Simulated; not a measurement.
# SnPb2S3: from a guess to a relaxed structure

Where does this trial cell of SnPb2S3 go when cell and atoms are let free, and does the end survive a random kick?

Method: DFT PBE, scalar-relativistic, plane waves, PAW.

1 further run of the same task is left out (set aside as unsound or not needed).

## (1) The system as given

It takes space group P-3m1 (No. 164, trigonal). Conventional cell: a = 4.233 Å, b = 4.233 Å, c = 10.368 Å, α = 90.00°, β = 90.00°, γ = 120.00°. Sn (site symmetry -3m) is surrounded by 6 S at 2.99 Å. Around Pb (site symmetry 3m) lie 6 S at 2.99 Å. S (site symmetry 3m) is surrounded by 3 Pb at 2.99 Å and 3 Sn at 2.99 Å. S (site symmetry -3m) has 6 Pb at 2.99 Å as nearest neighbours.

As a file:

```xyz
6
Lattice="4.2328 0.0000 0.0000 -2.1164 3.6657 0.0000 0.0000 0.0000 10.3683" Properties=species:S:1:pos:R:3 pbc="T T T"
Sn    0.0000    0.0000    0.0000
Pb    2.1164    1.2219    3.4561
Pb    0.0000    2.4438    6.9122
S     0.0000    2.4438    1.7280
S     0.0000    0.0000    5.1841
S     2.1164    1.2219    8.6402
```

The start is an ordering of an alloy on its end members' structure types: elements ordered on the sites of the PbS type, Pb/Sn on Pb (P-3m1, No. 164).

## (2) A first look at the guess

Input file input.yaml:

```yaml
crystal:
  lattice:
    - [4.23283, 0.0, 0.0]
    - [-2.116415, 3.66573831, 0.0]
    - [0.0, 0.0, 10.36827366]
  atoms:
    - { symbol: Sn, position: [0.0, 0.0, 0.0] }
    - { symbol: Pb, position: [0.66666667, 0.33333333, 0.33333333] }
    - { symbol: Pb, position: [0.33333333, 0.66666667, 0.66666667] }
    - { symbol: S, position: [0.33333333, 0.66666667, 0.16666667] }
    - { symbol: S, position: [0.0, 0.0, 0.5] }
    - { symbol: S, position: [0.66666667, 0.33333333, 0.83333333] }
basis:
  ecutwfc: 420
kpoints:
  mp_grid: { grid: [6, 6, 2] }
hamiltonian:
  xc: pbe
scf:
  occupations: { method: gaussian, width: 0.1 }
  lower_state_search: "off"
output:
  forces: true
  stress: true
  eigenvalues: true
```

Started as:

```sh
> dft run input.yaml --threads 1 --pin off --max-ram 2560MiB --backend cpu --events-out ev --progress --plain --runs-dir out
```

What it wrote, cut to the lines that bear on the results:

```text
[...]
SCF converged after 7 iterations
Free energy (F): -32546.189620 eV
[...]
E sigma→0 (E₀):  -32546.188699 eV
Entropy (-TS):   -0.001842 eV (-0.307 meV/atom)
Fermi energy:    8.016697 eV
[...]
--- Forces (eV/Å), atoms counted from 1 ---
  atom   1  Sn    -0.00000000     0.00000000     0.00000000
  atom   2  Pb    -0.00000000     0.00000000    -0.03486598
  atom   3  Pb     0.00000000    -0.00000000     0.03486598
  atom   4  S     -0.00000000    -0.00000000    -0.29440510
  atom   5  S     -0.00000000    -0.00000000     0.00000000
  atom   6  S     -0.00000000     0.00000000     0.29440510
[...]
--- Stress (GPa, compression-positive) ---
       -0.623492      -0.000000      -0.000000
        0.000000      -0.623492      -0.000000
       -0.000000      -0.000000      -0.619846
  P = ⅓ Tr σ = -0.6223 GPa (-6.223 kbar)
--- Band table (eV; the first three rows and the last of 14) ---
[...]
```

It took 2.3 s on 1 thread of AMD EPYC 9R45 (Zen 5), shared host; peak memory 0.46 GiB.

The probe gives pressure -0.6 GPa, largest force 0.29 eV/Å, gap on this mesh 0.22 eV. The coarse relaxation is skipped.

## (3) Relaxation on the finer mesh

input.yaml: that of step 2 with these lines changed.

```diff
@@ -15,3 +15,3 @@
 kpoints:
-  mp_grid: { grid: [6, 6, 2] }
+  mp_grid: { grid: [12, 12, 4] }
 hamiltonian:
@@ -19,4 +19,3 @@
 scf:
-  occupations: { method: gaussian, width: 0.1 }
-  lower_state_search: "off"
+  occupations: { method: gaussian, width: 0.01 }
 output:
@@ -25 +24,6 @@
   eigenvalues: true
+relax:
+  adjacent_minimum: "off"
+  f_tol: 0.01
+  max_steps: 80
+  cell: { stress_tol: 0.05 }
```

Started as:

```sh
> dft run input.yaml --threads 1 --pin off --max-ram 2560MiB --backend cpu --events-out ev --progress --plain --runs-dir out
```

What it wrote:

```text
Warning: RAYON_NUM_THREADS=1 ignored (pool sized by the plan → 1); use --threads N
Engine: dft, x86_64-unknown-linux-gnu
Pseudopotentials: kind: paw
Pseudopotential: Sn, paw, valence charge 14, recommended cutoff 420 eV (normal), Sn.paw
Pseudopotential: Pb, paw, valence charge 14, recommended cutoff 420 eV (normal), Pb.paw
Pseudopotential: S, paw, valence charge 6, recommended cutoff 420 eV (normal), S.paw
Functional definition: PBE
  parameter kappa = 0.804
  parameter beta = 0.06672455060314922
  exchange = pbe_x(kappa = kappa, mu = beta*pi^2/3)
  correlation = pbe_c(beta = beta)
Crystal: 6 atoms, lattice volume = 160.879 Å³
Basis set: ecut = 420 eV, 3185 PW (Γ), exchange–correlation on 60×60×144 points (8 copies of the dense FFT grid, shifted against one another)
Bands: 36, of which v1, the nominal top of the filled ones, is band 30 counted from 1 (29 counted from 0)
Symmetry: 12 space group operations
Space group: P-3m1 (ITA 164), of the structure as read, at distance tolerance 5.4e-5 Å
k-points: 69 of 576
Non-local potential: Sn, projectors of the file, l = 0: 2, l = 1: 2, l = 2: 2, l = 3: 2
Non-local potential: Pb, projectors of the file, l = 0: 2, l = 1: 2, l = 2: 2, l = 3: 2
Non-local potential: S, projectors of the file, l = 0: 2, l = 1: 2, l = 2: 2
PAW form: soft (Blöchl's): semilocal exchange-correlation on the pseudo side does not see the compensation charge
PAW one-centre angular grid: Sn, 590 points (default); XC on 64 Gauss nodes
PAW one-centre angular grid: Pb, 590 points (default); XC on 64 Gauss nodes
PAW one-centre angular grid: S, 110 points (default); XC on 64 Gauss nodes
Initial density: superposition of atomic densities (neutral atoms: chi_scale 0, normalization atom), corrected by the library's trained network
Initial wavefunctions: pseudopotential atomic-orbital guess
Functional: x = pbe(κ = 0.804, μ = 0.2195149727645171), c = pbe(β = 0.06672455060314922)
SCF iter   1: F=—  HF=-32546.193661 eV  |F-HF|=—  |Δ(HF+E_count)|=         —  Δρ=9.86e-4  dr2=2.84e-3  ethr=1.77e-3  ⟨swp⟩=7.3  Hψ=11098  notcnv=0
preconditioner: auto → Resta (q_TF=auto, 2.315 Å⁻¹)  ε∞=3.4  [insulator: Δε(μ)=0.228 eV  Ē_g=14.575 eV  σ=0.010 eV  W_gap=1.00  n_scr=36 (ndim 8)  ℏωp=22.7 eV  f_vac=0.001  D(μ)=0.00/eV (n_scr^D=0)  ε∞_Penn≈3.4]
SCF iter   2: F=—  HF=-32546.190929 eV  |F-HF|=—  |Δ(HF+E_count)|=   2.73e-3  Δρ=5.36e-4  dr2=4.65e-4  ethr=4.74e-6  ⟨swp⟩=2.7  Hψ=5529  notcnv=0  defer=110
SCF iter   3: F=—  HF=-32546.191013 eV  |F-HF|=—  |Δ(HF+E_count)|=   8.40e-5  Δρ=2.52e-4  dr2=8.94e-5  ethr=7.75e-7  ⟨swp⟩=2.0  Hψ=3020  notcnv=0  defer=110
SCF iter   4: F=—  HF=-32546.191109 eV  |F-HF|=—  |Δ(HF+E_count)|=   9.57e-5  Δρ=7.28e-5  dr2=1.66e-5  ethr=1.49e-7  ⟨swp⟩=2.0  Hψ=3187  notcnv=0  defer=110
SCF iter   5: F=—  HF=-32546.191112 eV  |F-HF|=—  |Δ(HF+E_count)|=   3.35e-6  Δρ=2.51e-5  dr2=2.39e-6  ethr=2.77e-8  ⟨swp⟩=2.3  Hψ=3451  notcnv=0  defer=110
SCF iter   6: F=—  HF=-32546.191113 eV  |F-HF|=—  |Δ(HF+E_count)|=   1.16e-6  Δρ=1.03e-5  dr2=1.80e-7  ethr=3.99e-9  ⟨swp⟩=2.0  Hψ=3030  notcnv=0  defer=110
SCF iter   7: F=-32546.191114 eV  HF=-32546.191114 eV  |F-HF|=9.27e-9  |Δ(HF+E_count)|=   2.57e-7  Δρ=2.22e-6  dr2=9.41e-9  ethr=1.67e-10  ⟨swp⟩=9.6  Hψ=12248  notcnv=0
SCF 1 converged in 7 iterations: F = -32546.191114 eV  dr2 = 9.41e-9
relax step   1: F+E_penalty+E_count = -32546.19111377 eV  Δ(F+E_penalty+E_count) = +0.000e0 eV  max|allowed force component| = 2.950e-1 eV/Å  Δτ_max = 0.0000 Å  P = -0.624 GPa  Ω = 160.879 Å³  (7 SCF iters, dr2 threshold 1.00e-7 eV, accepted)
Crystal: 6 atoms, lattice volume = 157.738 Å³
Basis set: ecut = 420 eV, 3017 PW (Γ), exchange–correlation on 60×60×144 points (8 copies of the dense FFT grid, shifted against one another)
Initial density: handed on by an earlier stage of this run
Initial wavefunctions: those handed on with the density
iter 1 solved again at ethr=8.03e-5 eV; its pass at ethr=3.10e-3 eV (dr2=4.82e-2 eV) is discarded
SCF iter   1: F=—  HF=-32546.205975 eV  |F-HF|=—  |Δ(HF+E_count)|=         —  Δρ=3.25e-3  dr2=4.89e-2  ethr=8.03e-5  ⟨swp⟩=2.3  Hψ=14156  notcnv=0
preconditioner: auto → Resta (q_TF=auto, 2.322 Å⁻¹)  ε∞=3.5  [insulator: Δε(μ)=0.096 eV  Ē_g=14.628 eV  σ=0.010 eV  W_gap=1.00  n_scr=36 (ndim 8)  ℏωp=22.9 eV  f_vac=0.002  D(μ)=0.00/eV (n_scr^D=0)  ε∞_Penn≈3.5]
SCF iter   2: F=—  HF=-32546.196528 eV  |F-HF|=—  |Δ(HF+E_count)|=   9.45e-3  Δρ=1.74e-3  dr2=7.83e-3  ethr=8.03e-5  ⟨swp⟩=2.6  Hψ=3521  notcnv=0
SCF iter   3: F=—  HF=-32546.195598 eV  |F-HF|=—  |Δ(HF+E_count)|=   9.30e-4  Δρ=6.15e-4  dr2=7.94e-4  ethr=1.31e-5  ⟨swp⟩=2.7  Hψ=3586  notcnv=0
SCF iter   4: F=—  HF=-32546.195732 eV  |F-HF|=—  |Δ(HF+E_count)|=   1.33e-4  Δρ=1.32e-4  dr2=1.54e-4  ethr=1.32e-6  ⟨swp⟩=2.2  Hψ=3783  notcnv=0
SCF iter   5: F=—  HF=-32546.195789 eV  |F-HF|=—  |Δ(HF+E_count)|=   5.72e-5  Δρ=7.75e-5  dr2=2.14e-5  ethr=2.56e-7  ⟨swp⟩=2.4  Hψ=3482  notcnv=0
SCF iter   6: F=—  HF=-32546.195794 eV  |F-HF|=—  |Δ(HF+E_count)|=   5.64e-6  Δρ=2.27e-5  dr2=8.31e-7  ethr=3.56e-8  ⟨swp⟩=2.0  Hψ=3139  notcnv=0
SCF iter   7: F=-32546.195796 eV  HF=-32546.195796 eV  |F-HF|=1.04e-7  |Δ(HF+E_count)|=   1.51e-6  Δρ=5.83e-6  dr2=6.55e-8  ethr=1.00e-9  ⟨swp⟩=6.4  Hψ=10523  notcnv=0
SCF 2 converged in 7 iterations: F = -32546.195796 eV  dr2 = 6.55e-8
relax step   2: F+E_penalty+E_count = -32546.19579599 eV  Δ(F+E_penalty+E_count) = -4.682e-3 eV  max|allowed force component| = 2.270e-1 eV/Å  Δτ_max = 0.1332 Å  P = +0.264 GPa  Ω = 157.738 Å³  energy of the carried Pulay correction = +3.349e-4 eV  (7 SCF iters, dr2 threshold 6.00e-7 eV, accepted)
Crystal: 6 atoms, lattice volume = 158.759 Å³
Basis set: ecut = 420 eV, 3125 PW (Γ), exchange–correlation on 60×60×144 points (8 copies of the dense FFT grid, shifted against one another)
iter 1 solved again at ethr=2.22e-5 eV; its pass at ethr=3.10e-3 eV (dr2=1.33e-2 eV) is discarded
SCF iter   1: F=—  HF=-32546.220953 eV  |F-HF|=—  |Δ(HF+E_count)|=         —  Δρ=1.74e-3  dr2=1.36e-2  ethr=2.22e-5  ⟨swp⟩=2.8  Hψ=12749  notcnv=0
preconditioner: auto → Resta (q_TF=auto, 2.320 Å⁻¹)  ε∞=3.4  [insulator: Δε(μ)=0.140 eV  Ē_g=14.611 eV  σ=0.010 eV  W_gap=1.00  n_scr=36 (ndim 8)  ℏωp=22.8 eV  f_vac=0.000  D(μ)=0.00/eV (n_scr^D=0)  ε∞_Penn≈3.4]
SCF iter   2: F=—  HF=-32546.218426 eV  |F-HF|=—  |Δ(HF+E_count)|=   2.53e-3  Δρ=1.04e-3  dr2=2.61e-3  ethr=2.22e-5  ⟨swp⟩=2.6  Hψ=3460  notcnv=0
SCF iter   3: F=—  HF=-32546.218219 eV  |F-HF|=—  |Δ(HF+E_count)|=   2.06e-4  Δρ=3.66e-4  dr2=8.39e-4  ethr=4.34e-6  ⟨swp⟩=2.2  Hψ=3524  notcnv=0
SCF iter   4: F=—  HF=-32546.218162 eV  |F-HF|=—  |Δ(HF+E_count)|=   5.78e-5  Δρ=1.73e-4  dr2=7.01e-5  ethr=1.40e-6  ⟨swp⟩=2.0  Hψ=2917  notcnv=0
SCF iter   5: F=—  HF=-32546.218053 eV  |F-HF|=—  |Δ(HF+E_count)|=   1.09e-4  Δρ=4.20e-5  dr2=2.95e-6  ethr=1.17e-7  ⟨swp⟩=2.4  Hψ=3664  notcnv=0
SCF iter   6: F=-32546.218057 eV  HF=-32546.218057 eV  |F-HF|=4.16e-7  |Δ(HF+E_count)|=   3.94e-6  Δρ=1.21e-5  dr2=2.24e-7  ethr=1.00e-9  ⟨swp⟩=6.9  Hψ=11666  notcnv=0
SCF 3 converged in 6 iterations: F = -32546.218057 eV  dr2 = 2.24e-7
relax step   3: F+E_penalty+E_count = -32546.21805692 eV  Δ(F+E_penalty+E_count) = -2.226e-2 eV  max|allowed force component| = 6.420e-3 eV/Å  Δτ_max = 0.0635 Å  P = -0.043 GPa  Ω = 158.759 Å³  energy of the carried Pulay correction = +2.253e-4 eV  (6 SCF iters, dr2 threshold 6.00e-7 eV, accepted)
Crystal: 6 atoms, lattice volume = 158.655 Å³
iter 1 solved again at ethr=3.31e-8 eV; its pass at ethr=3.10e-3 eV (dr2=1.99e-5 eV) is discarded
SCF iter   1: F=—  HF=-32546.218246 eV  |F-HF|=—  |Δ(HF+E_count)|=         —  Δρ=5.90e-5  dr2=1.40e-5  ethr=3.31e-8  ⟨swp⟩=3.1  Hψ=13595  notcnv=0
preconditioner: auto → Resta (q_TF=auto, 2.320 Å⁻¹)  ε∞=3.4  [insulator: Δε(μ)=0.145 eV  Ē_g=14.615 eV  σ=0.010 eV  W_gap=1.00  n_scr=36 (ndim 8)  ℏωp=22.8 eV  f_vac=0.001  D(μ)=0.00/eV (n_scr^D=0)  ε∞_Penn≈3.4]
SCF iter   2: F=—  HF=-32546.218122 eV  |F-HF|=—  |Δ(HF+E_count)|=   1.24e-4  Δρ=3.38e-5  dr2=2.80e-6  ethr=2.33e-8  ⟨swp⟩=2.0  Hψ=3046  notcnv=0
SCF iter   3: F=—  HF=-32546.218119 eV  |F-HF|=—  |Δ(HF+E_count)|=   2.98e-6  Δρ=1.05e-5  dr2=5.09e-7  ethr=4.67e-9  ⟨swp⟩=2.0  Hψ=3086  notcnv=0
SCF iter   4: F=—  HF=-32546.218119 eV  |F-HF|=—  |Δ(HF+E_count)|=   6.94e-9  Δρ=5.20e-6  dr2=1.57e-7  ethr=8.49e-10  ⟨swp⟩=2.2  Hψ=3430  notcnv=0
SCF iter   5: F=-32546.218119 eV  HF=-32546.218119 eV  |F-HF|=3.97e-9  |Δ(HF+E_count)|=   8.43e-9  Δρ=1.68e-6  dr2=4.82e-9  ethr=1.48e-11  ⟨swp⟩=3.9  Hψ=10172  notcnv=0
SCF 4 converged in 5 iterations: F = -32546.218119 eV  dr2 = 4.82e-9
relax step   4: F+E_penalty+E_count = -32546.21811918 eV  Δ(F+E_penalty+E_count) = -6.226e-5 eV  max|allowed force component| = 1.965e-4 eV/Å  Δτ_max = 0.0015 Å  P = -0.010 GPa  Ω = 158.655 Å³  energy of the carried Pulay correction = +2.365e-4 eV  (5 SCF iters, dr2 threshold 8.86e-9 eV, accepted)
Initial wavefunctions: pseudopotential atomic-orbital guess (no wavefunctions were taken with the density)
iter 1 solved again at ethr=1.77e-7 eV; its pass at ethr=3.10e-3 eV (dr2=1.06e-4 eV) is discarded
SCF iter   1: F=—  HF=-32546.218003 eV  |F-HF|=—  |Δ(HF+E_count)|=         —  Δρ=1.50e-5  dr2=7.52e-8  ethr=1.77e-7  ⟨swp⟩=3.2  Hψ=18526  notcnv=0
preconditioner: auto → Resta (q_TF=auto, 2.320 Å⁻¹)  ε∞=3.4  [insulator: Δε(μ)=0.145 eV  Ē_g=14.614 eV  σ=0.010 eV  W_gap=1.00  n_scr=36 (ndim 8)  ℏωp=22.8 eV  f_vac=0.001  D(μ)=0.00/eV (n_scr^D=0)  ε∞_Penn≈3.4]
SCF iter   2: F=—  HF=-32546.217878 eV  |F-HF|=—  |Δ(HF+E_count)|=   1.25e-4  Δρ=7.39e-6  dr2=1.78e-8  ethr=1.25e-10  ⟨swp⟩=2.8  Hψ=4793  notcnv=0
SCF iter   3: F=—  HF=-32546.217878 eV  |F-HF|=—  |Δ(HF+E_count)|=   1.98e-8  Δρ=1.81e-6  dr2=5.24e-9  ethr=2.96e-11  ⟨swp⟩=2.0  Hψ=4554  notcnv=0
SCF iter   4: F=—  HF=-32546.217878 eV  |F-HF|=—  |Δ(HF+E_count)|=  2.73e-10  Δρ=6.94e-7  dr2=5.31e-10  ethr=8.74e-12  ⟨swp⟩=2.2  Hψ=3325  notcnv=0
SCF iter   5: F=—  HF=-32546.217878 eV  |F-HF|=—  |Δ(HF+E_count)|=  1.96e-10  Δρ=1.79e-7  dr2=1.06e-10  ethr=1.00e-12  ⟨swp⟩=2.0  Hψ=4554  notcnv=0
SCF iter   6: F=-32546.217878 eV  HF=-32546.217878 eV  |F-HF|=2.55e-11  |Δ(HF+E_count)|=  2.55e-11  Δρ=6.36e-8  dr2=7.88e-12  ethr=1.00e-12  ⟨swp⟩=4.7  Hψ=7917  notcnv=0
SCF 5 converged in 6 iterations: F = -32546.217878 eV  dr2 = 7.88e-12
relax step   5: F+E_penalty+E_count = -32546.21787827 eV  Δ(F+E_penalty+E_count) = +2.409e-4 eV  max|allowed force component| = 2.264e-4 eV/Å  Δτ_max = 0.0000 Å  P = -0.010 GPa  Ω = 158.655 Å³  stress off target by 1.00e-2 GPa  SCF on the basis re-selected at this cell (its energy is not comparable with the rows above)  (6 SCF iters)
basis re-selected at this cell: Δ(F+E_penalty+E_count) = +2.409e-4 eV, ΔP = +0.000 GPa vs the last step (what re-selecting the basis moved, of the pressure what is left beyond the Pulay correction that the steps carried, after the strain that the cell walked since its last selection, with what the two solves' SCF thresholds leave and, on support functions, any second-order correction that the steps lacked; it is no measure of the basis error at this ecutwfc). This SCF's stress stands 1.00e-2 GPa from its target on what of the cell is left free (relax.cell.stress_tol is 5.00e-2 GPa) and its largest allowed force component is 2.26e-4 eV/Å (relax.f_tol is 1.00e-2 eV/Å): within both
SCF converged after 6 iterations
Free energy (F): -32546.217878 eV
Harris-Foulkes:  -32546.217878 eV  (|F-HF|=2.55e-11)
Internal energy: -32546.217878 eV  (E = F + TS)
E sigma→0 (E₀):  -32546.217878 eV
Fermi energy:    8.231012 eV
--- Per-component energies (eV) ---
  E_band       = -237.212041
  E_kinetic    = 1075.641754
  E_local      = -3584.759635  (includes V_loc(G=0)·N_el)
  E_nonlocal   = 752.372222
  E_hartree    = 1583.327801
  E_xc         = -1116.568594
  E_vxc        = -623.629158  (∫ρ·V_xc dr)
  E_paw        = -26738.751023  (= ΣΔE_a)
  E_vpaw       = -1023.492861  (= ΣTr[D̂ρ^β])
  E_aug_tail   = 0.000096  (compensation charges beyond the density's cutoff)
  E_ewald      = -4517.480498
  E_smearing   = -0.000000  (= −TS)
  E_closure    = 0.000000  (closes the sum)
  Σ components = -32546.217878   (vs F -32546.217878, Δ=0.00e0)
--- Forces (eV/Å), atoms counted from 1 ---
  atom   1  Sn     0.00000000    -0.00000000     0.00000000
  atom   2  Pb    -0.00000000     0.00000000    -0.00020427
  atom   3  Pb     0.00000000    -0.00000000     0.00020427
  atom   4  S      0.00000000     0.00000000     0.00022641
  atom   5  S      0.00000000     0.00000000     0.00000000
  atom   6  S      0.00000000    -0.00000000    -0.00022641
  max |Σ_I F_I| component: 5.78e-19 eV/Å
--- Stress (GPa, compression-positive) ---
       -0.010029       0.000000       0.000000
        0.000000      -0.010029       0.000000
        0.000000       0.000000      -0.008931
  P = ⅓ Tr σ = -0.0097 GPa (-0.097 kbar)
--- Band table (eV; the first three rows and the last of 69) ---
  k-point 0: bands = ["-13.4338", "-13.4264", "-13.4264", "-13.4225", "-13.4225", "-8.9112", "-8.9112", "-8.9023", "-8.9023", "-8.8987", "-8.8960", "-8.8814", "-8.8814", "-8.8664", "-8.8664", "-5.4407", "-4.7067", "-4.6680", "-0.1821", "0.4219", "2.4729", "5.8269", "5.8269", "5.8363", "5.9802", "5.9802", "6.1124", "6.1124", "7.2379", "7.4070", "9.2701", "9.6589", "10.2958", "10.2958", "10.5194", "10.5194"]
  k-point 1: bands = ["-13.4338", "-13.4264", "-13.4264", "-13.4225", "-13.4225", "-8.9111", "-8.9111", "-8.9023", "-8.9023", "-8.8986", "-8.8961", "-8.8814", "-8.8814", "-8.8663", "-8.8663", "-5.3854", "-4.9781", "-4.4317", "-0.4252", "0.7719", "2.3039", "5.8394", "5.8394", "5.9401", "5.9401", "6.0085", "6.1443", "6.1443", "6.8693", "7.7570", "8.7616", "9.9765", "9.9765", "10.3282", "11.0517", "11.0517"]
  k-point 2: bands = ["-13.4338", "-13.4264", "-13.4264", "-13.4225", "-13.4225", "-8.9111", "-8.9111", "-8.9023", "-8.9023", "-8.8985", "-8.8962", "-8.8814", "-8.8814", "-8.8663", "-8.8663", "-5.2348", "-5.2143", "-4.3253", "-0.5821", "1.0880", "2.0843", "5.8670", "5.8670", "5.8929", "5.8929", "6.1683", "6.1683", "6.4075", "6.4124", "8.1334", "8.3038", "9.8326", "9.8326", "11.1665", "11.4864", "11.7745"]
  k-point 68: bands = ["-13.4318", "-13.4318", "-13.4243", "-13.4187", "-13.4187", "-8.9595", "-8.9244", "-8.9244", "-8.8880", "-8.8845", "-8.8845", "-8.8828", "-8.8734", "-8.8608", "-8.8608", "-4.0800", "-4.0800", "-3.9682", "-0.2024", "-0.2024", "0.9330", "4.0397", "4.0398", "4.0398", "4.2797", "4.2797", "4.4721", "6.8362", "6.8362", "7.3671", "9.7082", "9.7587", "9.7587", "11.9000", "12.0090", "12.0090"]
--- Relaxed structure (4 steps of the walk, 4 accepted, 1 SCFs on fresh bases) ---
  F+E_penalty+E_count = -32546.21787827 eV   max|allowed force component| = 2.264e-4 eV/Å   (the final SCF, on the basis selected at the relaxed cell)
  cell:  # Å, volume = 158.6546 Å³
    - [4.212746624759932, 0.0, 0.0]
    - [-2.106373312379966, 3.6483455967492513, -4.2577112872124947e-32]
    - [0.0, -1.2042626084699101e-31, 10.322655883094553]
  atoms:
    - { symbol: Sn, position: [3.855292135019373e-35, -6.184238609046964e-35, -3.485640290881701e-21] }
    - { symbol: Pb, position: [0.6666666666666667, 0.33333333333333337, 0.3304728936076202] }
    - { symbol: Pb, position: [0.33333333333333337, 0.6666666666666667, 0.6695271063923798] }
    - { symbol: S, position: [0.33333333333333337, 0.6666666666666667, 0.15980043556392123] }
    - { symbol: S, position: [-9.310610409178688e-35, -3.5573053945844313e-35, 0.5000000000000001] }
    - { symbol: S, position: [0.6666666666666667, 0.33333333333333337, 0.8401995644360787] }
```

It took 48 s on 1 thread of AMD EPYC 9R45 (Zen 5), shared host; peak memory 0.65 GiB.

Step by step:

| step | energy from step 1 (eV/cell) | largest force component (eV/Å) | pressure (GPa) | volume (Å³) |
| --- | --- | --- | --- | --- |
| 1 | 0.0000 | 0.2950 | -0.62 | 160.88 |
| 2 | -0.0047 | 0.2270 | 0.26 | 157.74 |
| 3 | -0.0269 | 0.0064 | -0.04 | 158.76 |
| 4 | -0.0270 | 0.0002 | -0.01 | 158.65 |
| 5 | -0.0268 | 0.0002 | -0.01 | 158.65 |

Step 1 is the start. Step 5 repeats the geometry before it on a plane-wave basis chosen anew for that cell, so its energy need not be comparable with the rows above.

|  | before | after | change |
| --- | --- | --- | --- |
| a (Å) | 4.233 | 4.213 | -0.5 % |
| b (Å) | 4.233 | 4.213 | -0.5 % |
| c (Å) | 10.368 | 10.323 | -0.4 % |
| volume (Å³/atom) | 26.81 | 26.44 | -1.4 % |
| shortest distance (Å) | 2.993 | 2.939 | -1.8 % |
| space group (0.01 Å) | P-3m1 | P-3m1 | same |

The run keeps the 12 symmetry operations of the start, so it could not have lowered the symmetry.

## (4) Variant: preconditioner none

Input file input.yaml:

```yaml
crystal:
  lattice:
    - [4.2127466248, 0.0, 0.0]
    - [-2.1063733124, 3.6483455967, 0.0]
    - [0.0, 0.0, 10.3226558831]
  atoms:
    - { symbol: Sn, position: [0.0, 0.0, 0.0] }
    - { symbol: Pb, position: [0.6666666667, 0.3333333333, 0.3304728936] }
    - { symbol: Pb, position: [0.3333333333, 0.6666666667, 0.6695271064] }
    - { symbol: S, position: [0.3333333333, 0.6666666667, 0.1598004356] }
    - { symbol: S, position: [0.0, 0.0, 0.5] }
    - { symbol: S, position: [0.6666666667, 0.3333333333, 0.8401995644] }
basis:
  ecutwfc: 420
kpoints:
  mp_grid: { grid: [12, 12, 4] }
hamiltonian:
  xc: pbe
scf:
  occupations: { method: gaussian, width: 0.01 }
  mixing: { preconditioner: none }
output:
  forces: true
  eigenvalues: true
  stress: true
```

Started as:

```sh
> dft run input.yaml --threads 1 --pin off --max-ram 2560MiB --backend cpu --events-out ev --progress --plain --runs-dir out
```

What it wrote, cut to the lines that bear on the results:

```text
Warning: RAYON_NUM_THREADS=1 ignored (pool sized by the plan → 1); use --threads N
[...]
[... 5 set-up lines as earlier in the session ...]
[...]
Crystal: 6 atoms, lattice volume = 158.655 Å³
[...]
  atom   3  Pb    -0.00000000    -0.00000000     0.00021474
  atom   4  S      0.00000000    -0.00000000     0.00023613
  atom   5  S      0.00000000    -0.00000000     0.00000000
  atom   6  S      0.00000000     0.00000000    -0.00023613
[...]
--- Stress (GPa, compression-positive) ---
       -0.009863       0.000000      -0.000000
        0.000000      -0.009863       0.000000
       -0.000000       0.000000      -0.008773
  P = ⅓ Tr σ = -0.0095 GPa (-0.095 kbar)
--- Band table (eV; the first three rows and the last of 69) ---
[...]
```

It took 11 s on 1 thread of AMD EPYC 9R45 (Zen 5), shared host; peak memory 0.62 GiB.

```tsv
run	ending	energy change	pressure (GPa)	gap (eV)	force (eV/Å)	cycles	time
step 3	converged	0	0.0	0.14	0.00	-	48 s
variant	converged	0.0 meV/atom	0.0	0.14	0.00	8	11 s
```

With the changed mixing the energy agrees within 0.5 meV/atom.

(Part 1 of 2 ends here.)
